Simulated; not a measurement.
# BaW3: structure types compared

Aim: relax 2 candidate structures of BaW3 by the same steps and rank them by energy.

Program: an electronic-structure code. Level of theory: DFT PBE, scalar-relativistic, plane waves, PAW. These are calculated values, not measurements.

1 further run of the same task is left out (it didn't finish).

## Step 1: The system as given

It takes space group Pm-3m (No. 221, cubic). The conventional cell has a = 4.375 Å, b = 4.375 Å, c = 4.375 Å, α = 90.00°, β = 90.00°, γ = 90.00°. Around Ba (site symmetry m-3m) lie 12 W at 3.09 Å. W (site symmetry 4/mmm) has 4 Ba at 3.09 Å and 8 W at 3.09 Å as nearest neighbours.

Coordinates:

```
Ba W
1.0
     4.37536    0.00000    0.00000
     0.00000    4.37536    0.00000
     0.00000    0.00000    4.37536
Ba W
1 3
Direct
  0.00000 0.00000 0.00000
  0.00000 0.50000 0.50000
  0.50000 0.00000 0.50000
  0.50000 0.50000 0.00000
```

This is candidate A: Cu3Au (L1_2) type (Pm-3m, No. 221).

## Step 2: Quick check of gap, pressure and forces (candidate A)

Input file input.yaml:

```yaml
crystal:
  lattice:
    - [4.3753610463, 0.0, 0.0]
    - [0.0, 4.3753610463, 0.0]
    - [0.0, 0.0, 4.3753610463]
  atoms:
    - { symbol: Ba, position: [0.0, 0.0, 0.0] }
    - { symbol: W, position: [0.0, 0.5, 0.5] }
    - { symbol: W, position: [0.5, 0.0, 0.5] }
    - { symbol: W, position: [0.5, 0.5, 0.0] }
basis:
  ecutwfc: 420
kpoints:
  mp_grid: { grid: [4, 4, 4] }
hamiltonian:
  xc: pbe
scf:
  occupations: { method: gaussian, width: 0.1 }
  lower_state_search: "off"
output:
  forces: true
  stress: true
  eigenvalues: true
```

The run is started by

```sh
$ dft run input.yaml --threads 1 --pin off --max-ram 2560MiB --backend cpu --events-out ev --progress --plain --runs-dir out
```

Standard output, shortened:

```text
[...]
SCF converged after 6 iterations
Free energy (F): -37095.640304 eV
[...]
E sigma→0 (E₀):  -37095.615495 eV
Entropy (-TS):   -0.049618 eV (-12.404 meV/atom)
Fermi energy:    17.143660 eV
[...]
--- Forces (eV/Å), atoms counted from 1 ---
  atom   1  Ba    -0.00000000     0.00000000    -0.00000000
  atom   2  W      0.00000000     0.00000000     0.00000000
  atom   3  W     -0.00000000    -0.00000000     0.00000000
  atom   4  W     -0.00000000    -0.00000000    -0.00000000
[...]
--- Stress (GPa, compression-positive) ---
       -6.401618       0.000000       0.000000
        0.000000      -6.401618       0.000000
        0.000000       0.000000      -6.401618
  P = ⅓ Tr σ = -6.4016 GPa (-64.016 kbar)
--- Band table (eV; the first three rows and the last of 10) ---
[...]
```

It took 2.5 s on 1 thread of Arm Neoverse V1, shared host; peak memory 0.32 GiB.

From the probe: pressure -6.4 GPa, largest force 0.00 eV/Å, gap on this mesh none (metal). Stress or forces are large, so a loose relaxation on a coarse mesh comes first.

## Step 3: A loose first relaxation (candidate A)

Changes to input.yaml since step 2:

```diff
@@ -23 +23,6 @@
   eigenvalues: true
+relax:
+  adjacent_minimum: "off"
+  f_tol: 0.04
+  max_steps: 70
+  cell: { stress_tol: 0.4 }
```

The run is started by

```sh
$ dft run input.yaml --threads 1 --pin off --max-ram 2560MiB --backend cpu --events-out ev --progress --plain --runs-dir out
```

Standard output:

```text
Warning: RAYON_NUM_THREADS=1 ignored (pool sized by the plan → 1); use --threads N
Engine: dft, aarch64-unknown-linux-gnu
Pseudopotentials: kind: paw
Pseudopotential: Ba, paw, valence charge 10, recommended cutoff 420 eV (normal), Ba.paw
Pseudopotential: W, paw, valence charge 14, recommended cutoff 420 eV (normal), W.paw
Functional definition: PBE
  parameter kappa = 0.804
  parameter beta = 0.06672455060314922
  exchange = pbe_x(kappa = kappa, mu = beta*pi^2/3)
  correlation = pbe_c(beta = beta)
Crystal: 4 atoms, lattice volume = 83.761 Å³
Basis set: ecut = 420 eV, 1647 PW (Γ), exchange–correlation on 60×60×60 points (8 copies of the dense FFT grid, shifted against one another)
Bands: 32, of which v1, the nominal top of the filled ones, is band 26 counted from 1 (25 counted from 0)
Symmetry: 48 space group operations
Space group: Pm-3m (ITA 221), of the structure as read, at distance tolerance 4.4e-5 Å
k-points: 10 of 64
Non-local potential: Ba, projectors of the file, l = 0: 3, l = 1: 2, l = 2: 2, l = 3: 2
Non-local potential: W, projectors of the file, l = 0: 3, l = 1: 2, l = 2: 2, l = 3: 1
PAW form: soft (Blöchl's): semilocal exchange-correlation on the pseudo side does not see the compensation charge
PAW one-centre angular grid: Ba, 194 points (default); XC on 64 Gauss nodes
PAW one-centre angular grid: W, 590 points (default); XC on 64 Gauss nodes
Initial density: superposition of atomic densities (neutral atoms: chi_scale 0, normalization atom), corrected by the library's trained network
Initial wavefunctions: pseudopotential atomic-orbital guess
Functional: x = pbe(κ = 0.804, μ = 0.2195149727645171), c = pbe(β = 0.06672455060314922)
SCF iter   1: F=—  HF=-37095.649604 eV  |F-HF|=—  |Δ(HF+E_count)|=         —  Δρ=6.84e-3  dr2=4.42e-2  ethr=1.77e-3  ⟨swp⟩=5.3  Hψ=1350  notcnv=0
preconditioner: auto → Kerker (q_TF=auto, 2.520 Å⁻¹)  [metal: Δε(μ)=0.023 eV  Ē_g=5.301 eV  σ=0.100 eV  W_gap=0.13  n_scr=26 (ndim 8)  ℏωp=20.7 eV  f_vac=0.000  D(μ)=9.56/eV (n_scr^D=146)]
SCF iter   2: F=—  HF=-37095.643744 eV  |F-HF|=—  |Δ(HF+E_count)|=   5.86e-3  Δρ=3.73e-3  dr2=1.44e-2  ethr=8.51e-5  ⟨swp⟩=1.7  Hψ=433  notcnv=0  defer=1
SCF iter   3: F=—  HF=-37095.640528 eV  |F-HF|=—  |Δ(HF+E_count)|=   3.22e-3  Δρ=6.55e-4  dr2=6.23e-4  ethr=2.77e-5  ⟨swp⟩=2.0  Hψ=549  notcnv=0  defer=1
SCF iter   4: F=—  HF=-37095.640388 eV  |F-HF|=—  |Δ(HF+E_count)|=   1.40e-4  Δρ=2.14e-4  dr2=2.32e-5  ethr=1.20e-6  ⟨swp⟩=2.1  Hψ=485  notcnv=0  defer=1
SCF iter   5: F=—  HF=-37095.640303 eV  |F-HF|=—  |Δ(HF+E_count)|=   8.44e-5  Δρ=3.98e-5  dr2=7.92e-7  ethr=4.46e-8  ⟨swp⟩=2.1  Hψ=542  notcnv=0  defer=1
SCF iter   6: F=-37095.640304 eV  HF=-37095.640304 eV  |F-HF|=3.66e-9  |Δ(HF+E_count)|=   2.74e-7  Δρ=4.89e-6  dr2=1.29e-8  ethr=1.92e-10  ⟨swp⟩=7.1  Hψ=1542  notcnv=0
SCF 1 converged in 6 iterations: F = -37095.640304 eV  dr2 = 1.29e-8
relax step   1: F+E_penalty+E_count = -37095.64030362 eV  Δ(F+E_penalty+E_count) = +0.000e0 eV  max|allowed force component| = 2.866e-29 eV/Å  Δτ_max = 0.0000 Å  P = -6.402 GPa  Ω = 83.761 Å³  (6 SCF iters, dr2 threshold 1.00e-7 eV, accepted)
Crystal: 4 atoms, lattice volume = 72.098 Å³
Basis set: ecut = 420 eV, 1365 PW (Γ), exchange–correlation on 60×60×60 points (8 copies of the dense FFT grid, shifted against one another)
Initial density: handed on by an earlier stage of this run
Initial wavefunctions: those handed on with the density
iter 1 solved again at ethr=1.25e-4 eV; its pass at ethr=3.10e-3 eV (dr2=6.50e-2 eV) is discarded
SCF iter   1: F=—  HF=-37095.482814 eV  |F-HF|=—  |Δ(HF+E_count)|=         —  Δρ=9.75e-3  dr2=6.53e-2  ethr=1.25e-4  ⟨swp⟩=1.5  Hψ=1850  notcnv=0
preconditioner: auto → Kerker (q_TF=auto, 2.584 Å⁻¹)  [metal: Δε(μ)=0.019 eV  Ē_g=5.870 eV  σ=0.100 eV  W_gap=0.11  n_scr=18 (ndim 8)  ℏωp=22.3 eV  f_vac=0.000  D(μ)=4.55/eV (n_scr^D=56)]
SCF iter   2: F=—  HF=-37095.470282 eV  |F-HF|=—  |Δ(HF+E_count)|=   1.25e-2  Δρ=5.99e-3  dr2=2.63e-2  ethr=1.25e-4  ⟨swp⟩=1.8  Hψ=334  notcnv=0
SCF iter   3: F=—  HF=-37095.460841 eV  |F-HF|=—  |Δ(HF+E_count)|=   9.44e-3  Δρ=6.09e-4  dr2=1.26e-4  ethr=5.06e-5  ⟨swp⟩=2.2  Hψ=557  notcnv=0
SCF iter   4: F=—  HF=-37095.460826 eV  |F-HF|=—  |Δ(HF+E_count)|=   1.57e-5  Δρ=1.06e-4  dr2=8.77e-6  ethr=2.42e-7  ⟨swp⟩=2.0  Hψ=553  notcnv=0
SCF iter   5: F=—  HF=-37095.460824 eV  |F-HF|=—  |Δ(HF+E_count)|=   1.44e-6  Δρ=2.87e-5  dr2=5.38e-7  ethr=1.69e-8  ⟨swp⟩=2.2  Hψ=534  notcnv=0
SCF iter   6: F=-37095.460824 eV  HF=-37095.460824 eV  |F-HF|=5.05e-9  |Δ(HF+E_count)|=   1.41e-8  Δρ=5.78e-6  dr2=2.24e-8  ethr=7.69e-10  ⟨swp⟩=5.8  Hψ=1373  notcnv=0
SCF 2 converged in 6 iterations: F = -37095.460824 eV  dr2 = 2.24e-8
relax step   2: F+E_penalty+E_count = -37095.46082430 eV  Δ(F+E_penalty+E_count) = +1.795e-1 eV  max|allowed force component| = 1.016e-29 eV/Å  Δτ_max = 0.0000 Å  P = +14.628 GPa  Ω = 72.098 Å³  energy of the carried Pulay correction = +2.524e-3 eV  (6 SCF iters, dr2 threshold 4.00e-7 eV, rejected (line search))
Crystal: 4 atoms, lattice volume = 79.831 Å³
Basis set: ecut = 420 eV, 1551 PW (Γ), exchange–correlation on 60×60×60 points (8 copies of the dense FFT grid, shifted against one another)
iter 1 solved again at ethr=7.15e-5 eV; its pass at ethr=3.10e-3 eV (dr2=3.72e-2 eV) is discarded
SCF iter   1: F=—  HF=-37095.752618 eV  |F-HF|=—  |Δ(HF+E_count)|=         —  Δρ=6.66e-3  dr2=3.81e-2  ethr=7.15e-5  ⟨swp⟩=2.1  Hψ=1751  notcnv=0
preconditioner: auto → Kerker (q_TF=auto, 2.540 Å⁻¹)  [metal: Δε(μ)=0.037 eV  Ē_g=5.504 eV  σ=0.100 eV  W_gap=0.21  n_scr=26 (ndim 8)  ℏωp=21.2 eV  f_vac=0.000  D(μ)=8.36/eV (n_scr^D=92)]
SCF iter   2: F=—  HF=-37095.745331 eV  |F-HF|=—  |Δ(HF+E_count)|=   7.29e-3  Δρ=4.18e-3  dr2=1.60e-2  ethr=7.15e-5  ⟨swp⟩=1.3  Hψ=327  notcnv=0
SCF iter   3: F=—  HF=-37095.739819 eV  |F-HF|=—  |Δ(HF+E_count)|=   5.51e-3  Δρ=5.25e-4  dr2=9.57e-5  ethr=3.08e-5  ⟨swp⟩=2.0  Hψ=506  notcnv=0
SCF iter   4: F=—  HF=-37095.739792 eV  |F-HF|=—  |Δ(HF+E_count)|=   2.76e-5  Δρ=1.37e-4  dr2=1.91e-5  ethr=1.84e-7  ⟨swp⟩=2.0  Hψ=562  notcnv=0
SCF iter   5: F=—  HF=-37095.739795 eV  |F-HF|=—  |Δ(HF+E_count)|=   2.81e-6  Δρ=3.30e-5  dr2=1.00e-6  ethr=3.66e-8  ⟨swp⟩=2.1  Hψ=517  notcnv=0
SCF iter   6: F=—  HF=-37095.739789 eV  |F-HF|=—  |Δ(HF+E_count)|=   5.84e-6  Δρ=7.11e-6  dr2=4.55e-8  ethr=1.93e-9  ⟨swp⟩=2.2  Hψ=515  notcnv=0
SCF iter   7: F=-37095.739789 eV  HF=-37095.739789 eV  |F-HF|=2.40e-10  |Δ(HF+E_count)|=   7.88e-9  Δρ=1.31e-6  dr2=1.19e-9  ethr=4.92e-12  ⟨swp⟩=4.0  Hψ=1466  notcnv=0
SCF 3 converged in 7 iterations: F = -37095.739789 eV  dr2 = 1.19e-9
relax step   3: F+E_penalty+E_count = -37095.73978876 eV  Δ(F+E_penalty+E_count) = -9.949e-2 eV  max|allowed force component| = 8.283e-30 eV/Å  Δτ_max = 0.0000 Å  P = -1.361 GPa  Ω = 79.831 Å³  energy of the carried Pulay correction = +8.104e-4 eV  (7 SCF iters, accepted)
Crystal: 4 atoms, lattice volume = 78.981 Å³
iter 1 solved again at ethr=5.86e-7 eV; its pass at ethr=3.10e-3 eV (dr2=3.05e-4 eV) is discarded
SCF iter   1: F=—  HF=-37095.743885 eV  |F-HF|=—  |Δ(HF+E_count)|=         —  Δρ=6.95e-4  dr2=3.63e-4  ethr=5.86e-7  ⟨swp⟩=3.2  Hψ=1716  notcnv=0
preconditioner: auto → Kerker (q_TF=auto, 2.545 Å⁻¹)  [metal: Δε(μ)=0.045 eV  Ē_g=5.526 eV  σ=0.100 eV  W_gap=0.25  n_scr=26 (ndim 8)  ℏωp=21.3 eV  f_vac=0.000  D(μ)=7.86/eV (n_scr^D=92)]
SCF iter   2: F=—  HF=-37095.743764 eV  |F-HF|=—  |Δ(HF+E_count)|=   1.21e-4  Δρ=4.23e-4  dr2=1.44e-4  ethr=5.86e-7  ⟨swp⟩=1.1  Hψ=323  notcnv=0
SCF iter   3: F=—  HF=-37095.743714 eV  |F-HF|=—  |Δ(HF+E_count)|=   5.02e-5  Δρ=4.42e-5  dr2=9.96e-7  ethr=2.77e-7  ⟨swp⟩=2.1  Hψ=466  notcnv=0
iter 4 did not close the SCF: its close was put off for the readings that it lacked (scf_convergence_deferred on its scf_iter line)
SCF iter   4: F=-37095.743714 eV  HF=-37095.743714 eV  |F-HF|=1.62e-8  |Δ(HF+E_count)|=   2.20e-8  Δρ=8.37e-6  dr2=5.50e-8  ethr=1.91e-9  ⟨swp⟩=2.0  Hψ=559  notcnv=0
iter 5 did not close the SCF: its close was put off for the readings that it lacked (scf_convergence_deferred on its scf_iter line)
SCF iter   5: F=-37095.743714 eV  HF=-37095.743714 eV  |F-HF|=9.31e-10  |Δ(HF+E_count)|=  1.82e-10  Δρ=1.91e-6  dr2=3.19e-9  ethr=1.06e-10  ⟨swp⟩=2.1  Hψ=415  notcnv=0
SCF iter   6: F=-37095.743714 eV  HF=-37095.743714 eV  |F-HF|=4.37e-11  |Δ(HF+E_count)|=  1.82e-10  Δρ=4.00e-7  dr2=1.33e-10  ethr=6.14e-12  ⟨swp⟩=2.0  Hψ=955  notcnv=0
SCF 4 converged in 6 iterations: F = -37095.743714 eV  dr2 = 1.33e-10
relax step   4: F+E_penalty+E_count = -37095.74371422 eV  Δ(F+E_penalty+E_count) = -3.925e-3 eV  max|allowed force component| = 3.879e-30 eV/Å  Δτ_max = 0.0000 Å  P = -0.037 GPa  Ω = 78.981 Å³  energy of the carried Pulay correction = +9.907e-4 eV  (6 SCF iters, dr2 threshold 4.00e-7 eV, accepted)
Initial wavefunctions: pseudopotential atomic-orbital guess (no wavefunctions were taken with the density)
iter 1 solved again at ethr=1.27e-7 eV; its pass at ethr=3.10e-3 eV (dr2=6.60e-5 eV) is discarded
SCF iter   1: F=—  HF=-37095.742785 eV  |F-HF|=—  |Δ(HF+E_count)|=         —  Δρ=1.13e-4  dr2=1.40e-6  ethr=1.27e-7  ⟨swp⟩=3.7  Hψ=2375  notcnv=0
preconditioner: auto → Kerker (q_TF=auto, 2.545 Å⁻¹)  [metal: Δε(μ)=0.044 eV  Ē_g=5.527 eV  σ=0.100 eV  W_gap=0.25  n_scr=26 (ndim 8)  ℏωp=21.3 eV  f_vac=0.000  D(μ)=7.87/eV (n_scr^D=92)]
SCF iter   2: F=—  HF=-37095.742734 eV  |F-HF|=—  |Δ(HF+E_count)|=   5.09e-5  Δρ=6.00e-5  dr2=3.84e-7  ethr=2.70e-9  ⟨swp⟩=2.2  Hψ=477  notcnv=0
iter 3 did not close the SCF: its close was put off for the readings that it lacked (scf_convergence_deferred on its scf_iter line)
SCF iter   3: F=-37095.742734 eV  HF=-37095.742734 eV  |F-HF|=2.11e-10  |Δ(HF+E_count)|=   1.53e-7  Δρ=2.50e-6  dr2=2.18e-9  ethr=7.39e-10  ⟨swp⟩=2.7  Hψ=555  notcnv=0
iter 4 did not close the SCF: its close was put off for the readings that it lacked (scf_convergence_deferred on its scf_iter line)
SCF iter   4: F=-37095.742734 eV  HF=-37095.742734 eV  |F-HF|=1.46e-11  |Δ(HF+E_count)|=    0.00e0  Δρ=4.48e-7  dr2=1.04e-10  ethr=4.19e-12  ⟨swp⟩=2.6  Hψ=594  notcnv=0
iter 5 did not close the SCF: its close was put off for the readings that it lacked (scf_convergence_deferred on its scf_iter line)
SCF iter   5: F=-37095.742734 eV  HF=-37095.742734 eV  |F-HF|=0.00e0  |Δ(HF+E_count)|=  1.46e-11  Δρ=5.43e-8  dr2=1.32e-12  ethr=1.00e-12  ⟨swp⟩=1.1  Hψ=321  notcnv=0
SCF iter   6: F=-37095.742734 eV  HF=-37095.742734 eV  |F-HF|=7.28e-12  |Δ(HF+E_count)|=    0.00e0  Δρ=2.20e-8  dr2=3.32e-13  ethr=1.00e-12  ⟨swp⟩=2.9  Hψ=940  notcnv=0
SCF 5 converged in 6 iterations: F = -37095.742734 eV  dr2 = 3.32e-13
relax step   5: F+E_penalty+E_count = -37095.74273399 eV  Δ(F+E_penalty+E_count) = +9.802e-4 eV  max|allowed force component| = 9.401e-30 eV/Å  Δτ_max = 0.0000 Å  P = -0.040 GPa  Ω = 78.981 Å³  stress off target by 3.97e-2 GPa  SCF on the basis re-selected at this cell (its energy is not comparable with the rows above)  (6 SCF iters)
basis re-selected at this cell: Δ(F+E_penalty+E_count) = +9.802e-4 eV, ΔP = -0.003 GPa vs the last step (what re-selecting the basis moved, of the pressure what is left beyond the Pulay correction that the steps carried, after the strain that the cell walked since its last selection, with what the two solves' SCF thresholds leave and, on support functions, any second-order correction that the steps lacked; it is no measure of the basis error at this ecutwfc). This SCF's stress stands 3.97e-2 GPa from its target on what of the cell is left free (relax.cell.stress_tol is 4.00e-1 GPa) and its largest allowed force component is 9.40e-30 eV/Å (relax.f_tol is 4.00e-2 eV/Å): within both
SCF converged after 6 iterations
Free energy (F): -37095.742734 eV
Harris-Foulkes:  -37095.742734 eV  (|F-HF|=7.28e-12)
Internal energy: -37095.703393 eV  (E = F + TS)
E sigma→0 (E₀):  -37095.723064 eV
Entropy (-TS):   -0.039341 eV (-9.835 meV/atom)
Fermi energy:    18.388328 eV
--- Per-component energies (eV) ---
  E_band       = -353.297890
  E_kinetic    = 1515.646636
  E_local      = -2428.548111  (includes V_loc(G=0)·N_el)
  E_nonlocal   = 68.245806
  E_hartree    = 875.644012
  E_xc         = -965.158679
  E_vxc        = -847.916070  (∫ρ·V_xc dr)
  E_paw        = -30915.125162  (= ΣΔE_a)
  E_vpaw       = -412.014021  (= ΣTr[D̂ρ^β])
  E_aug_tail   = -0.000179  (compensation charges beyond the density's cutoff)
  E_ewald      = -5246.407717
  E_smearing   = -0.039341  (= −TS)
  E_closure    = 0.000000  (closes the sum)
  Σ components = -37095.742734   (vs F -37095.742734, Δ=0.00e0)
--- Forces (eV/Å), atoms counted from 1 ---
  atom   1  Ba    -0.00000000    -0.00000000    -0.00000000
  atom   2  W      0.00000000    -0.00000000     0.00000000
  atom   3  W     -0.00000000    -0.00000000    -0.00000000
  atom   4  W     -0.00000000    -0.00000000     0.00000000
  max |Σ_I F_I| component: 1.71e-29 eV/Å
--- Stress (GPa, compression-positive) ---
       -0.039651       0.000000      -0.000000
        0.000000      -0.039651      -0.000000
       -0.000000      -0.000000      -0.039651
  P = ⅓ Tr σ = -0.0397 GPa (-0.397 kbar)
--- Band table (eV; the first three rows and the last of 10) ---
  k-point 0: bands = ["-55.7441", "-55.6980", "-55.6980", "-20.1605", "-20.1605", "-20.1605", "-19.9516", "-19.9516", "-19.9516", "-19.7080", "-19.7080", "-19.7080", "-8.2767", "6.2349", "6.2349", "6.2349", "11.3541", "13.6017", "13.6017", "14.6209", "14.6209", "14.6209", "14.8225", "18.0786", "18.0786", "18.0786", "20.4310", "20.4310", "21.6587", "21.9577", "21.9577", "21.9577"]
  k-point 1: bands = ["-55.7382", "-55.7038", "-55.6980", "-20.1271", "-20.1271", "-20.1129", "-19.9635", "-19.9635", "-19.9550", "-19.7682", "-19.7304", "-19.7304", "-8.2277", "5.6435", "6.1360", "6.1360", "12.2731", "14.2590", "14.3789", "14.9448", "15.3031", "15.3031", "15.4662", "17.4264", "18.5626", "18.5626", "19.5096", "19.5096", "19.6400", "19.6758", "20.0617", "20.7635"]
  k-point 2: bands = ["-55.7287", "-55.7133", "-55.6979", "-20.0795", "-20.0795", "-20.0383", "-19.9885", "-19.9885", "-19.9583", "-19.8554", "-19.7539", "-19.7539", "-8.1780", "5.1641", "6.0418", "6.0418", "13.7181", "14.6893", "15.3304", "15.5321", "16.1321", "16.5497", "16.7740", "16.7740", "17.4096", "17.4096", "18.4100", "18.4222", "18.7228", "19.3472", "19.3472", "20.7154"]
  k-point 9: bands = ["-55.7132", "-55.7132", "-55.7132", "-20.2050", "-20.1772", "-20.1772", "-20.1772", "-19.8077", "-19.8077", "-19.8077", "-19.6729", "-19.6729", "-8.1791", "5.8718", "5.8718", "5.8718", "13.2774", "13.2774", "13.2774", "15.9323", "17.1661", "17.1661", "17.1661", "18.0136", "18.0136", "18.0136", "18.0460", "18.6026", "18.6026", "21.7894", "21.7894", "21.7894"]
--- Relaxed structure (4 steps of the walk, 3 accepted, 1 SCFs on fresh bases) ---
  F+E_penalty+E_count = -37095.74273399 eV   max|allowed force component| = 9.401e-30 eV/Å   (the final SCF, on the basis selected at the relaxed cell)
  cell:  # Å, volume = 78.9811 Å³
    - [4.290497489044002, -6.419766481290786e-35, 2.8888949165808538e-34]
    - [1.7333369499485123e-33, 4.290497489044002, -1.2839532962581572e-34]
    - [-2.246918268451775e-34, -1.2839532962581572e-34, 4.290497489044002]
  atoms:
    - { symbol: Ba, position: [-1.7619040073689372e-47, -7.923355299410605e-48, -5.004224399627751e-48] }
    - { symbol: W, position: [-1.9275979089184915e-47, 0.5, 0.5] }
    - { symbol: W, position: [0.5, 2.0874292385820048e-48, 0.5] }
    - { symbol: W, position: [0.5, 0.5, 3.3382831229051524e-48] }
```

Wall time 10 s (1 thread of Arm Neoverse V1, shared host); peak memory 0.33 GiB.

Step by step:

```csv
step,E - E(step 1) (eV/cell),largest force component (eV/Å),pressure (GPa),volume (Å³)
1,0.0000,0.0000,-6.40,83.76
2,0.1795,0.0000,14.63,72.10
3,-0.0995,0.0000,-1.36,79.83
4,-0.1034,0.0000,-0.04,78.98
5,-0.1024,0.0000,-0.04,78.98
```

Step 1 is the start. Step 5 repeats the geometry before it on a plane-wave basis chosen anew for that cell, so its energy need not be comparable with the rows above. Step 2 was tried and not accepted.

|  | before | after | change |
| --- | --- | --- | --- |
| a (Å) | 4.375 | 4.290 | -1.9 % |
| b (Å) | 4.375 | 4.290 | -1.9 % |
| c (Å) | 4.375 | 4.290 | -1.9 % |
| volume (Å³/atom) | 20.94 | 19.75 | -5.7 % |
| shortest distance (Å) | 3.094 | 3.034 | -1.9 % |
| space group (0.01 Å) | Pm-3m | Pm-3m | same |

The run keeps the 48 symmetry operations of the start, so it could not have lowered the symmetry.

[end of part 1 of 4]
